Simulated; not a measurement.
# UBCCD(T)/cc-pVTZ run of SF (Monosulfur monofluoride)

What is the electronic atomisation energy of SF (Monosulfur monofluoride) at UBCCD(T)/cc-pVTZ? 

The results are computed with an electronic-structure code.

### 1 The molecule

The species is SF (2 atoms), meant as a doublet with charge 0. SMILES: `F[S]`. The coordinates come from a PBE0-D4/def2-TZVP relaxation.

Bond lengths: F1–S2 1.594 Å.

### 2 A single-point energy at UBCCD(T)/cc-pVTZ

job.yaml

```yaml
crystal:
  periodic: [false, false, false]
  atoms:
    - symbol: F
      position_ang: [-0.000000, -0.000000, 0.016120]
    - symbol: S
      position_ang: [0.000000, 0.000000, 1.610410]
basis:
  gaussian:
    orbitals: cc-pVTZ
magnetization:
  spin_polarized: true
  initial_magnetization: 1
correlation:
  method: bccd_t
  frozen_orbitals: {F: 1, S: 5}
accuracy: high
scf:
  omitted_lower_state_checks: [cluster_reference, increment]
```

The run is started by

```console
$ dft run job.yaml --threads 1 --pin off --max-ram 3480MiB --events-out events.jsonl --progress --plain --runs-dir runs
```

What it wrote:

```text
Warning: RAYON_NUM_THREADS=1 ignored (pool sized by the plan → 1); use --threads N
[... 13 lines left out ...]
6 core orbitals not correlated: weight in the atoms' cores, before any rotation towards them, 1.000 or more for the frozen orbitals, at most 0.000 for the correlated occupied ones
[... 26 lines left out ...]
Total energy: -13534.80606036 eV, -497.3949484971 hartree
Checks for a lower state left out: cluster_reference, increment
```

It took 6.6 s on 1 thread of Arm Neoverse V1, shared host; peak memory 0.38 GiB.

### 3 The F atom, same level

molecule.yaml

```yaml
crystal:
  periodic: [false, false, false]
  atoms:
    - {symbol: F, position_ang: [0.000000, 0.000000, 0.000000]}
basis:
  gaussian:
    orbitals: cc-pVTZ
magnetization:
  spin_polarized: true
  initial_magnetization: 1
correlation:
  method: bccd_t
  frozen_orbitals: {F: 1}
accuracy: high
scf:
  omitted_lower_state_checks: [cluster_reference, increment]
```

Run the same way, it converges to -99.62036 Eh (log not shown).

### 4 The S atom, same level

input.yaml

```yaml
crystal:
  periodic: [false, false, false]
  atoms:
    - {symbol: S, position_ang: [0.000000, 0.000000, 0.000000]}
basis:
  gaussian:
    orbitals: cc-pVTZ
magnetization:
  spin_polarized: true
  initial_magnetization: 2
correlation:
  method: bccd_t
  frozen_orbitals: {S: 5}
accuracy: high
scf:
  omitted_lower_state_checks: [cluster_reference, increment]
```

Run the same way, it converges to -397.65335 Eh (log not shown).

### 5 Outcome

At UBCCD(T)/cc-pVTZ, 6 core orbitals frozen:

| quantity | value |
| --- | --- |
| molecule: total energy | -497.39495 Eh |
| molecule: correlation energy (6 core orbitals frozen) | -427.9 mEh |
| molecule: (T) correction | -15.97 mEh |
| molecule: ⟨S²⟩ of the reference determinant | 0.766 |
| F atom: total energy | -99.62036 Eh |
| F atom: correlation energy (1 core orbital frozen) | -214.8 mEh |
| F atom: (T) correction | -3.73 mEh |
| F atom: ⟨S²⟩ of the reference determinant | 0.753 |
| S atom: total energy | -397.65335 Eh |
| S atom: correlation energy (5 core orbitals frozen) | -144.1 mEh |
| S atom: (T) correction | -4.72 mEh |
| S atom: ⟨S²⟩ of the reference determinant | 2.012 |
| electronic atomisation energy | 3.299 eV |

In words: Taking the molecule apart into free atoms costs 3.30 eV (76 kcal/mol), before zero-point energy and without spin-orbit coupling. The triples (molecule) make up 3.7 % of the correlation energy. The triples (F atom) make up 1.7 % of the correlation energy. The triples (S atom) make up 3.3 % of the correlation energy.
